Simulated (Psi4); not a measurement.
# SiHF3 (SMILES F[SiH](F)F): DSD-PBEP86/def2-SVPD (density fitting for correlation)

Aim: the energy change on altering one bond length of SiHF3 at DSD-PBEP86/def2-SVPD (density fitting for correlation), from 2 runs. 

Program for the calculation: Psi4 1.11.

### 1 The system as given

SiHF3 has 5 atoms, charge 0, and is taken as a singlet. SMILES: `F[SiH](F)F`. The coordinates come from a PBE0-D4/def2-TZVP relaxation.

Bond lengths: F1–Si2 1.573 Å, Si2–F3 1.573 Å, Si2–F4 1.573 Å, Si2–H5 1.461 Å. Angles: F1–Si2–F3 108.3°, F1–Si2–F4 108.3°, F3–Si2–F4 108.3°, F1–Si2–H5 110.7°, F3–Si2–H5 110.7°, F4–Si2–H5 110.7°.

### 2 A single-point energy at DSD-PBEP86/def2-SVPD (density fitting for correlation)

Contents of input.json:

```json
{
  "schema_name": "qcschema_input",
  "schema_version": 1,
  "molecule": {
    "schema_name": "qcschema_molecule",
    "schema_version": 2,
    "symbols": ["F", "Si", "F", "F", "H"],
    "geometry": [-0.84489655, -0.15533549, 2.81814857, 0.07691185, 0.00321253, -0.00340151, -1.12835547, 2.42149506, -1.24192801, -0.93711519, -2.38729101, -1.44979788, 2.83345535, 0.11791891, -0.12302117],
    "molecular_charge": 0,
    "molecular_multiplicity": 1,
    "fix_symmetry": "c1"
  },
  "driver": "energy",
  "model": {
    "method": "dsd-pbep86",
    "basis": "def2-SVPD"
  },
  "keywords": {
    "puream": true,
    "e_convergence": 1e-09,
    "d_convergence": 1e-08,
    "scf_type": "pk",
    "dft_radial_points": 99,
    "dft_spherical_points": 590,
    "num_frozen_docc": 8
  }
}
```

The run is started by

```console
$ psi4 --qcschema input.json -n 1 --memory 1600MB
```

stdout:

```text
[...]
  Running in c1 symmetry.
[...]
  Nuclear repulsion =  188.407850502799874
[...]
  Multiplicity = 1
[...]
  Nalpha       = 21
  Nbeta        = 21
[...]
    Number of basis functions: 101
[...]
   @RKS iter   1:  -588.31203312646085   -5.94790e-01   5.04992e-03 ADIIS/DIIS
[...]
   @RKS iter  10:  -588.39799528792958   -2.27374e-13   9.17505e-10 DIIS
[...]
    Orbital Energies [Eh]
    ---------------------
    Doubly Occupied:
       1A    -67.980126     2A    -25.766891     3A    -25.766861
       4A    -25.766841     5A     -5.969878     6A     -4.166684
       7A     -4.166683     8A     -4.163507     9A     -1.496422
      10A     -1.465928    11A     -1.465895    12A     -0.766130
      13A     -0.689076    14A     -0.689062    15A     -0.671125
      16A     -0.635579    17A     -0.635575    18A     -0.609598
      19A     -0.609580    20A     -0.593200    21A     -0.514417
[...]
  @RKS Final Energy:  -588.39799528792958
   => Energetics <=
    Nuclear Repulsion Energy =            188.4078505027998744
    One-Electron Energy =               -1193.7633042311429108
    Two-Electron Energy =                 431.9446798323017447
    DFT Exchange-Correlation Energy =     -14.9872213918882498
    Empirical Dispersion Energy =           0.0000000000000000
    VV10 Nonlocal Energy =                  0.0000000000000000
    Total Energy =                       -588.3979952879295752
[...]
 Multipole Moments:
 ------------------------------------------------------------------------------------
     Multipole            Electronic (a.u.)      Nuclear  (a.u.)        Total (a.u.)
 ------------------------------------------------------------------------------------
 L = 1.  Multiply by 2.5417464519 to convert [e a0] to [Debye]
 Dipole X            :         -1.6718687            2.2804039            0.6085351
 Dipole Y            :         -0.0695553            0.0949100            0.0253547
 Dipole Z            :          0.0723930           -0.0990473           -0.0266543
 Magnitude           :                                                    0.6096461
[...]
```

The result, in JSON:

```text
{
 "driver": "energy",
 "model": {
  "method": "dsd-pbep86",
  "basis": "def2-SVPD"
 },
 "success": true,
 "return_result": -588.7515562100481,
 "properties": {
  "calcinfo_nbasis": 101,
  "calcinfo_nmo": 101,
  "calcinfo_nalpha": 21,
  "calcinfo_nbeta": 21,
  "calcinfo_natom": 5,
  "nuclear_repulsion_energy": 188.40785050279987,
  "return_energy": -588.7515562100481,
  "scf_one_electron_energy": -1193.763304231143,
  "scf_two_electron_energy": 431.94467983230174,
  "scf_xc_energy": -14.98722139188825,
  "scf_dipole_moment": [0.6085351332460971, 0.0253546914311375, -0.026654300192966274],
  "scf_total_energy": -588.3979952879296,
  "scf_iterations": 10
 }
}
```

Run time: 9 s. Hardware: 1 thread of Intel Xeon 6975P-C (Granite Rapids), shared host; peak memory 0.65 GiB.

### 3 The distorted shape

Contents of job.in:

```
memory 1600 MB

molecule m {
  0 1
  F
  Si 1 1.573002
  F 2 1.572886 1 108.25026
  F 2 3.4604 3 108.25417 1 117.13176
  H 2 1.461334 3 110.66611 1 -121.43337
  units angstrom
  symmetry c1
  no_reorient
  no_com
}

set {
  basis def2-SVPD
  puream true
  e_convergence 1e-09
  d_convergence 1e-08
  scf_type pk
  dft_radial_points 99
  dft_spherical_points 590
  num_frozen_docc 8
}

energy_value, wavefunction = energy('dsd-pbep86', return_wfn=True)
```

The run is started by

```console
$ psi4 -n 1 job.in job.out
```

job.out:

```text
[...]
  Running in c1 symmetry.
[...]
  Nuclear repulsion =  151.166410777075129
[...]
  Multiplicity = 1
[...]
  Nalpha       = 21
  Nbeta        = 21
[...]
    Number of basis functions: 101
[...]
   @RKS iter   1:  -587.89871982583827   -7.72398e-01   6.97229e-03 ADIIS/DIIS
[...]
   @RKS iter  15:  -588.12148585255602   -1.15961e-11   5.09721e-09 DIIS
[...]
    Orbital Energies [Eh]
    ---------------------
    Doubly Occupied:
       1A    -68.106628     2A    -25.856993     3A    -25.856948
       4A    -25.575168     5A     -6.092898     6A     -4.289054
       7A     -4.288194     8A     -4.285297     9A     -1.570706
      10A     -1.549565    11A     -1.196438    12A     -0.834376
      13A     -0.759980    14A     -0.741156    15A     -0.724710
      16A     -0.696701    17A     -0.685038    18A     -0.627214
      19A     -0.394177    20A     -0.394163    21A     -0.355103
[...]
  @RKS Final Energy:  -588.12148585255602
   => Energetics <=
    Nuclear Repulsion Energy =            151.1664107770751286
    One-Electron Energy =               -1118.1917237065326844
    Two-Electron Energy =                 393.8216379580194371
    DFT Exchange-Correlation Energy =     -14.9178108811179317
    Empirical Dispersion Energy =           0.0000000000000000
    VV10 Nonlocal Energy =                  0.0000000000000000
    Total Energy =                       -588.1214858525560203
[...]
 Multipole Moments:
 ------------------------------------------------------------------------------------
     Multipole            Electronic (a.u.)      Nuclear  (a.u.)        Total (a.u.)
 ------------------------------------------------------------------------------------
 L = 1.  Multiply by 2.5417464519 to convert [e a0] to [Debye]
 Dipole X            :          0.8211011            2.6692738            3.4903749
 Dipole Y            :         -1.8599255            0.6815212           -1.1784043
 Dipole Z            :         -1.3448830            0.4929351           -0.8519479
 Magnitude           :                                                    3.7811597
[...]
```

Wall time 11 s (1 thread of Intel Xeon 6975P-C (Granite Rapids), shared host); peak memory 0.75 GiB.

### 4 Outcome

At DSD-PBEP86/def2-SVPD (density fitting for correlation), 8 core orbitals frozen:

| quantity | value |
| --- | --- |
| first shape: total energy | -588.75156 Eh |
| first shape: HOMO energy (SCF part's orbitals) | -14.00 eV |
| first shape: LUMO energy (SCF part's orbitals) | 1.82 eV |
| first shape: HOMO–LUMO gap (SCF part's orbitals) | 15.82 eV |
| distorted shape: total energy | -588.51068 Eh |
| distorted shape: HOMO energy (SCF part's orbitals) | -9.66 eV |
| distorted shape: LUMO energy (SCF part's orbitals) | -4.23 eV |
| distorted shape: HOMO–LUMO gap (SCF part's orbitals) | 5.43 eV |
| energy change with the Si2–F4 bond stretched from 1.573 to 3.460 Å | 6.555 eV |

With the Si2–F4 bond stretched from 1.573 to 3.460 Å the energy rises by 6.55 eV (632 kJ/mol). The first shape isn't relaxed at this level, so the change isn't measured from a minimum. A restricted reference can't describe the breaking bond well at this length.
